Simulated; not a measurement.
**C2HClF4 (1,1,1,2-tetrafluorochloroethane): B3LYP/6-31G(d) (spherical functions)**

What is the vertical singlet–triplet gap of C2HClF4 (1,1,1,2-tetrafluorochloroethane) at B3LYP/6-31G* (spherical functions)? 

The results are computed with an electronic-structure code.

53 further runs of the same task are left out: 53 set aside as unsound or not needed. Runs told in other sessions of the task aren't counted.

### 1 The structure to begin with

C2HClF4: 8 atoms, total charge 0, spin state singlet. As SMILES, `FC(Cl)C(F)(F)F`. The coordinates come from a PBE0-D4/def2-TZVP relaxation.

Bond lengths: F1–C2 1.349 Å, C2–Cl3 1.755 Å, C2–C4 1.533 Å, C4–F5 1.330 Å, C4–F6 1.325 Å, C4–F7 1.333 Å, C2–H8 1.091 Å. Some angles: F1–C2–Cl3 110.5°, F1–C2–C4 108.4°, Cl3–C2–C4 110.8°, C2–C4–F5 110.2°, C2–C4–F6 112.1°, C2–C4–F7 108.9°, F5–C4–F6 109.0°, F5–C4–F7 108.2°, F6–C4–F7 108.4°, F1–C2–H8 109.6°.

### 2 A single-point energy at B3LYP/6-31G(d) (spherical functions)

Contents of molecule.yaml:

```yaml
basis:
  gaussian: {orbitals: 6-31G_st_-spherical.json}
crystal:
  periodic: [false, false, false]
  atoms:
    - {symbol: F, position_ang: [-1.009760, -0.997300, 1.034070]}
    - {symbol: C, position_ang: [-0.026700, -0.752310, 0.143750]}
    - {symbol: Cl, position_ang: [1.532940, -1.198140, 0.813200]}
    - {symbol: C, position_ang: [-0.058240, 0.737850, -0.214790]}
    - {symbol: F, position_ang: [0.860470, 1.007860, -1.137810]}
    - {symbol: F, position_ang: [0.152480, 1.509050, 0.841250]}
    - {symbol: F, position_ang: [-1.256040, 1.034230, -0.720280]}
    - {symbol: H, position_ang: [-0.195140, -1.341240, -0.759390]}
hamiltonian: {xc: {name: B3LYP}}
accuracy: high
output: {orbitals: {seedname: orbitals}}
```

The basis set 6-31G* is read from a file made from the Basis Set Exchange's data (not shown).

On the command line:

```sh
$ dft run molecule.yaml --threads 1 --pin off --max-ram 3480MiB --events-out events.jsonl --progress --plain --runs-dir runs
```

The program printed:

```text
Warning: RAYON_NUM_THREADS=1 ignored (pool sized by the plan → 1); use --threads N
Functional definition: B3LYP
  name "B3LYP"
  parameter a0 = 0.2
  parameter ax = 0.72
  parameter ac = 0.81
  exchange = (1 - a0 - ax)*slater_x + ax*b88_x + a0*exact_x
  correlation = (1 - ac)*vwn_rpa_c + ac*lyp_c
2392 factors; integrals over basis functions are off by at most 4.2e-9 eV
mean field evaluation 1: about -25476.6937 eV, gradient 4.2e1 eV
mean field evaluation 2: about -25474.1095 eV, gradient 6.0e1 eV
mean field evaluation 4: about -25479.2251 eV, gradient 1.7e0 eV
mean field evaluation 8: about -25479.4573 eV, gradient 1.6e-1 eV
mean field evaluation 16: about -25479.4573 eV, gradient 3.6e-5 eV
mean field -25479.45733279 eV, -936.3527863835 hartree, gradient 4.0e-8 eV, S^2 0.000000; 0 other end points of the search recorded, 0 dependent functions left out
reference -25479.45736192 eV, -936.3527874539 hartree; 33, 33 occupied and 71, 71 virtual orbitals, 2392 factors
Total energy: -25479.45736192 eV, -936.3527874539 hartree
```

Wall time 8.4 s (1 thread of Intel Xeon Platinum 8488C (Sapphire Rapids), shared host); peak memory 0.44 GiB.

### 3 The triplet, same level

Changes to molecule.yaml since step 2:

```diff
@@ -13,2 +13,3 @@
     - {symbol: H, position_ang: [-0.195140, -1.341240, -0.759390]}
+magnetization: {spin_polarized: true, initial_magnetization: 2}
 hamiltonian: {xc: {name: B3LYP}}
```

The basis set 6-31G* is read from a file made from the Basis Set Exchange's data (not shown).

On the command line:

```sh
$ dft run molecule.yaml --threads 1 --pin off --max-ram 3480MiB --events-out events.jsonl --progress --plain --runs-dir runs
```

The program printed:

```text
Warning: RAYON_NUM_THREADS=1 ignored (pool sized by the plan → 1); use --threads N
Functional definition: B3LYP
  name "B3LYP"
  parameter a0 = 0.2
  parameter ax = 0.72
  parameter ac = 0.81
  exchange = (1 - a0 - ax)*slater_x + ax*b88_x + a0*exact_x
  correlation = (1 - ac)*vwn_rpa_c + ac*lyp_c
2391 factors; integrals over basis functions are off by at most 4.2e-9 eV
mean field evaluation 1: about -25469.0482 eV, gradient 3.1e1 eV
mean field evaluation 2: about -25464.7104 eV, gradient 4.7e1 eV
mean field evaluation 4: about -25472.0288 eV, gradient 2.1e0 eV
mean field evaluation 8: about -25472.3251 eV, gradient 2.1e-1 eV
mean field evaluation 16: about -25472.3260 eV, gradient 1.8e-2 eV
mean field evaluation 32: about -25472.3261 eV, gradient 2.9e-5 eV
mean field -25472.32610473 eV, -936.0907185859 hartree, gradient 7.5e-8 eV, S^2 2.003072; 4 other end points of the search recorded, 0 dependent functions left out
reference -25472.32613384 eV, -936.0907196557 hartree; 34, 32 occupied and 70, 72 virtual orbitals, 2391 factors
Total energy: -25472.32613384 eV, -936.0907196557 hartree
```

It took 27 s on 1 thread of Intel Xeon Platinum 8488C (Sapphire Rapids), shared host; peak memory 0.64 GiB.

### 4 Results

At B3LYP/6-31G* (spherical functions):

| quantity | value |
| --- | --- |
| singlet: total energy | -936.35279 Eh |
| singlet: HOMO energy | -8.97 eV |
| singlet: LUMO energy | 0.21 eV |
| singlet: HOMO–LUMO gap | 9.18 eV |
| triplet: total energy | -936.09072 Eh |
| triplet: HOMO energy (highest over α and β) | -2.01 eV |
| triplet: ⟨S²⟩ | 2.003 |
| vertical energy of the triplet above the singlet | 7.131 eV |

At this shape the triplet lies 7.13 eV (688 kJ/mol) above the singlet.
